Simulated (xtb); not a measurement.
# One shape, several levels: CH3GaSe (SMILES [CH2]1[GaH][Se]1)

Aim: a comparison of 3 runs (GFN2-xTB, GFN0-xTB, GFN1-xTB) of CH3GaSe. 

The results are computed with xtb 6.7.1.

7 further runs of the same task are left out: 7 set aside as unsound or not needed.

**1. The system as given**

The species is CH3GaSe (6 atoms), meant as a singlet with charge 0. SMILES: `[CH2]1[GaH][Se]1`. One bond was lengthened or shortened from a relaxed shape.

Bond lengths: C1–Ga2 1.932 Å, C1–Se3 2.044 Å, Ga2–Se3 2.284 Å, C1–H4 1.085 Å, C1–H5 1.247 Å, Ga2–H6 1.533 Å. Angles: C1–Ga2–Se3 57.3°, Ga2–C1–Se3 70.0°, C1–Se3–Ga2 52.7°, C1–Ga2–H6 158.5°, Se3–Ga2–H6 144.2°, Ga2–C1–H4 120.7°, Ga2–C1–H5 120.7°, Se3–C1–H4 111.7°, Se3–C1–H5 111.8°, H4–C1–H5 113.1°.

**2. Energy and gradient at GFN2-xTB (run 1)**

File .CHRG:

```
0
```

File .UHF:

```
0
```

File mol.coord:

```
$coord
     -0.424341780737     -0.442214810424     -1.282657276268  c
     -0.013893266468      1.240775276168      1.931766861720  ga
     -0.031656692040     -3.056839876456      1.534168485099  se
     -2.266446807022     -0.557866049251     -2.174985952316  h
      1.357012330094     -0.543485233442     -2.823439802803  h
      0.217598183798      3.425865594073      3.819981205446  h
$end
```

Launch:

```
xtb --grad --gfn 2 -- mol.coord | tee out.txt
```

Standard output:

```text
* xtb version 6.7.1
[...]
          :  # basis functions                  27          :
[...]
          :  # electrons                        16          :
[...]
          :  Hamiltonian                  GFN2-xTB          :
[...]
          :  net charge                          0          :
          :  unpaired electrons                  0          :
[...]
   *** convergence criteria satisfied after 13 iterations ***
[...]
         ::                     SUMMARY                     ::
         :::::::::::::::::::::::::::::::::::::::::::::::::::::
         :: total energy              -7.974627585905 Eh    ::
         :: gradient norm              0.088454392236 Eh/a0 ::
         :: HOMO-LUMO gap              2.645181564643 eV    ::
         ::.................................................::
         :: SCC energy                -8.018969794251 Eh    ::
         :: -> isotropic ES            0.014337888226 Eh    ::
         :: -> anisotropic ES         -0.000224153575 Eh    ::
         :: -> anisotropic XC          0.003269958585 Eh    ::
         :: -> dispersion             -0.003175841610 Eh    ::
         :: repulsion energy           0.044342208347 Eh    ::
         :: add. restraining           0.000000000000 Eh    ::
         :: total charge              -0.000000000000 e     ::
         :::::::::::::::::::::::::::::::::::::::::::::::::::::
[...]
         8        2.0000           -0.3750674             -10.2061 (HOMO)
         9                         -0.2778588              -7.5609 (LUMO)
[...]
     #   Z          covCN         q      C6AA      α(0)
     1   6 c        3.586    -0.082    22.807     6.926
     2  31 ga       2.647     0.123   215.614    32.929
     3  34 se       1.816    -0.193   242.231    27.121
     4   1 h        0.925     0.083     1.952     2.185
     5   1 h        0.845     0.062     2.194     2.322
     6   1 h        0.910     0.008     2.930     2.677
[...]
molecular dipole:
                 x           y           z       tot (Debye)
 q only:       -0.062       0.727      -0.278
   full:       -0.056       1.841      -0.146       4.697
molecular quadrupole (traceless):
[...]
          | TOTAL ENERGY               -7.974627585905 Eh   |
          | GRADIENT NORM               0.088454392236 Eh/α |
          | HOMO-LUMO GAP               2.645181564643 eV   |
           -------------------------------------------------
[...]
```

Standard error:

```text
normal termination of xtb
```

Run time: 0.038 s. Hardware: 1 thread of Intel Xeon Platinum 8488C (Sapphire Rapids), shared host.

**3. Energy and gradient at GFN0-xTB (run 2)**

File struc.xyz:

```xyz
6

C     -0.22455    -0.23401    -0.67875
Ga    -0.00735     0.65659     1.02225
Se    -0.01675    -1.61761     0.81185
H     -1.19935    -0.29521    -1.15095
H      0.71810    -0.28760    -1.49410
H      0.11515     1.81289     2.02145
```

Launch:

```
xtb struc.xyz --grad --gfn0 > run.log
```

Standard output:

```text
* xtb version 6.7.1
[...]
[WARNING] Please study the warnings concerning your input carefully
-1- prog_main_parseArguments: The use of '--gfn0' is discouraged, please use '--gfn 0' next time
########################################################################
[...]
          :  # basis functions                  30          :
[...]
          :  # electrons                        16          :
[...]
 Zeroth order Hamiltonian       ...        0 min,  0.000 sec (  5.285%)
[...]
         ::                     SUMMARY                     ::
         :::::::::::::::::::::::::::::::::::::::::::::::::::::
         :: total energy              -8.214586605991 Eh    ::
         :: gradient norm              0.085497025378 Eh/a0 ::
         :: HOMO-LUMO gap              3.166266248610 eV    ::
         ::.................................................::
         :: H0 energy                 -8.216538131798 Eh    ::
         :: repulsion energy           0.043904969332 Eh    ::
         :: electrostat energy        -0.040778947691 Eh    ::
         :: -> Gsolv                   0.000000000000 Eh    ::
         ::    -> Gsasa                0.000000000000 Eh    ::
         ::    -> Gshift               0.000000000000 Eh    ::
         :: dispersion energy         -0.001174495834 Eh    ::
         :: short-range corr.          0.000000000000 Eh    ::
         :: add. restraining           0.000000000000 Eh    ::
         :: total charge               0.000000000000 e     ::
         :::::::::::::::::::::::::::::::::::::::::::::::::::::
[...]
         8        2.0000           -0.3910876             -10.6420 (HOMO)
         9                         -0.2747294              -7.4758 (LUMO)
[...]
     #   Z          covCN         q      C6AA      α(0)
     1   6 C        3.586    -0.252    29.347     7.932
     2  31 Ga       2.647     0.498   240.653    33.972
     3  34 Se       1.816    -0.328   238.642    26.991
     4   1 H        0.925     0.092     1.861     2.134
     5   1 H        0.845     0.074     2.059     2.249
     6   1 H        0.910    -0.085     5.061     3.519
[...]
          | TOTAL ENERGY               -8.214586605991 Eh   |
          | GRADIENT NORM               0.085497025378 Eh/α |
          | HOMO-LUMO GAP               3.166266248610 eV   |
           -------------------------------------------------
[...]
```

Standard error:

```text
normal termination of xtb
```

Wall time 0.047 s (1 thread of Intel Xeon Platinum 8488C (Sapphire Rapids), shared host).

**4. Energy and gradient at GFN1-xTB (run 3)**

File start.xyz:

```xyz
6
start
C     -0.224552    -0.234010    -0.678753
Ga    -0.007352     0.656590     1.022247
Se    -0.016752    -1.617610     0.811847
H     -1.199352    -0.295210    -1.150953
H      0.718100    -0.287600    -1.494100
H      0.115148     1.812890     2.021447
```

Launch:

```
xtb start.xyz --grad --gfn 1 --json > out.txt 2> xtb.err
```

Standard output:

```text
* xtb version 6.7.1
[...]
          :  # basis functions                  30          :
[...]
          :  # electrons                        16          :
[...]
          :  Hamiltonian                  GFN1-xTB          :
[...]
          :  net charge                          0          :
          :  unpaired electrons                  0          :
[...]
   *** convergence criteria satisfied after 10 iterations ***
[...]
         ::                     SUMMARY                     ::
         :::::::::::::::::::::::::::::::::::::::::::::::::::::
         :: total energy              -8.344498759608 Eh    ::
         :: gradient norm              0.092218423804 Eh/a0 ::
         :: HOMO-LUMO gap              4.385312233199 eV    ::
         ::.................................................::
         :: SCC energy                -8.394517256560 Eh    ::
         :: -> electrostatic           0.002663812570 Eh    ::
         :: repulsion energy           0.051633878688 Eh    ::
         :: dispersion energy         -0.001615381735 Eh    ::
         :: halogen bond corr.         0.000000000000 Eh    ::
         :: add. restraining           0.000000000000 Eh    ::
         :: total charge              -0.000000000000 e     ::
         :::::::::::::::::::::::::::::::::::::::::::::::::::::
[...]
         8        2.0000           -0.3675626             -10.0019 (HOMO)
         9                         -0.2064053              -5.6166 (LUMO)
[...]
     #   Z sym  total        # sym  WBO       # sym  WBO       # sym  WBO
 ---------------------------------------------------------------------------
     1   6 C    3.898 --     2 Ga   1.008     4 H    0.961     5 H    0.937
                             3 Se   0.911
     2  31 Ga   3.247 --     3 Se   1.291     1 C    1.008     6 H    0.857
     3  34 Se   2.278 --     2 Ga   1.291     1 C    0.911
     4   1 H    1.014 --     1 C    0.961
     5   1 H    1.009 --     1 C    0.937
     6   1 H    0.998 --     2 Ga   0.857
 ---------------------------------------------------------------------------
[...]
          | TOTAL ENERGY               -8.344498759608 Eh   |
          | GRADIENT NORM               0.092218423804 Eh/α |
          | HOMO-LUMO GAP               4.385312233199 eV   |
           -------------------------------------------------
[...]
```

Standard error:

```text
normal termination of xtb
```

Run time: 0.038 s. Hardware: 1 thread of Intel Xeon Platinum 8488C (Sapphire Rapids), shared host.

**5. The series**

| run | level | energy (Eh) | dipole moment (D) | HOMO energy (eV) | LUMO energy (eV) | wall time |
| --- | --- | --- | --- | --- | --- | --- |
| 1 | GFN2-xTB | -7.974628 | 4.70 | -10.21 | -7.56 | 0.038 s |
| 2 | GFN0-xTB | -8.214587 | 6.95 | -10.64 | -7.48 | 0.047 s |
| 3 | GFN1-xTB | -8.344499 | 3.08 | -10.00 | -5.62 | 0.038 s |

**6. Outcome**

| quantity | value |
| --- | --- |
| run 3: total energy | -8.34450 Eh |
| run 3: dipole moment | 3.08 D |
| run 3: HOMO energy | -10.00 eV |
| run 3: LUMO energy | -5.62 eV |
| run 3: HOMO–LUMO gap | 4.39 eV |
| run 3: dispersion energy | -4.24 kJ/mol |
| run 3: largest force on an atom | 3.395 eV/Å |

In words: The dipole moment (its size) runs from 3.08 D (GFN1-xTB) to 6.95 D (GFN0-xTB). The HOMO–LUMO gap runs from 2.65 eV (GFN2-xTB) to 4.39 eV (GFN1-xTB). Force-field and semi-empirical energies have zeros of their own, so their totals don't compare. All runs together took 0.12 s, the longest 0.047 s.
